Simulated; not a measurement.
# EuSe: response to strain

EuSe is deformed so: xy engineering shear strain of -2 %. What stress and forces result, by LAPW, PAW and all-electron datasets made for the crystal?

The COD entry's cell or inner coordinates are ideal or old and differ from later refinements, so a difference from it is no clean test against experiment.

Program: an electronic-structure code. Level of theory: DFT PBE, scalar-relativistic. These are calculated values, not measurements.

## (1) The structure to begin with

The structure is cubic, space group Fm-3m (No. 225). The conventional cell has a = 6.178 Å, b = 6.178 Å, c = 6.178 Å, α = 90.00°, β = 90.00°, γ = 90.00°. Around Eu (site symmetry m-3m) lie 6 Se at 3.09 Å. Around Se (site symmetry m-3m) lie 6 Eu at 3.09 Å.

Structure file:

```
CELL_PARAMETERS angstrom
0.00000 3.08900 3.08900
3.08900 0.00000 3.08900
3.08900 3.08900 0.00000
ATOMIC_POSITIONS crystal
Eu 0.00000 0.00000 0.00000
Se 0.50000 0.50000 0.50000
```

Atoms are numbered in the order of the input: Eu1, Se2.

## (2) After the deformation

Space group Fm-3m before, Immm after.

## (3) LAPW, all electrons

input.yaml reads:

```yaml
crystal:
  lattice:
    - [-0.03089, 3.089, 3.089]
    - [3.089, -0.03089, 3.089]
    - [3.05811, 3.05811, 0.0]
  atoms:
    - { symbol: Eu, position: [0.0, 0.0, 0.0], spin: 7.0 }
    - { symbol: Se, position: [0.5, 0.5, 0.5] }
magnetization:
  spin_polarized: true
kpoints:
  mp_grid: { grid: [12, 12, 12] }
scf:
  occupations: { method: fermi_dirac, width: 0.08 }
hamiltonian:
  xc: pbe
  pseudopotentials: { kind: all_electron, lapw: { basis_error: 0.0005 } }
output:
  forces: true
  stress: true
  eigenvalues: true
```

Started as:

```bash
$ dft run input.yaml --threads 1 --pin off --max-ram 3072MiB --backend cpu --events-out ev --progress --plain --runs-dir out
```

## (4) PAW with frozen cores

input.yaml: that of step 3 with these lines changed.

```diff
@@ -16,3 +16,3 @@
   xc: pbe
-  pseudopotentials: { kind: all_electron, lapw: { basis_error: 0.0005 } }
+  pseudopotentials: { kind: paw }
 output:
@@ -21 +21,6 @@
   eigenvalues: true
+  efg: { contact_densities: true }
+  write_density: true
+  write_potential: true
+  elf: true
+  volumetric_format: npy
```

## (5) Datasets made for this crystal

input.yaml: that of step 4 with these lines changed.

```diff
@@ -16,3 +16,3 @@
   xc: pbe
-  pseudopotentials: { kind: paw }
+  pseudopotentials: { kind: all_electron, datasets: crystal }
 output:
@@ -22,5 +22 @@
   efg: { contact_densities: true }
-  write_density: true
-  write_potential: true
-  elf: true
-  volumetric_format: npy
```

(Steps that only read results are left out.)

**Question.** What will these runs give? Wanted: pressure; largest shear or deviatoric stress.

As calculated:

| quantity | value |
| --- | --- |
| pressure | LAPW -1.33, PAW -1.42, crystal datasets -1.33 GPa |
| largest shear or deviatoric stress (LAPW) | 0.45 GPa |

**Reading.** The largest part of the stress beyond the pressure is 0.45 GPa in size, in the xy component; the atoms are carried along and not relaxed. No run of the undeformed cell stands beside it, so the pressure holds what the given cell had before the change. PAW: stress within 0.08 GPa of LAPW. Crystal datasets: stress within 0.01 GPa of LAPW. No U acts on the open f shell, so these are results of the method and may differ from the real material's. The magnetic state is the one reached from the start moments in this cell; it needn't be the ground state. Spin-orbit coupling is left out, though the cell holds Eu; in elements this heavy it can shift bands and gaps by tenths of an eV. With one magnetic atom in the cell only ferromagnetic order fits; the real order can differ.

Run times: 3 timed runs behind this (inputs of 2 atoms) took 84 s to 5 min of wall time each, on one thread (processor not recorded). The program was a development build.
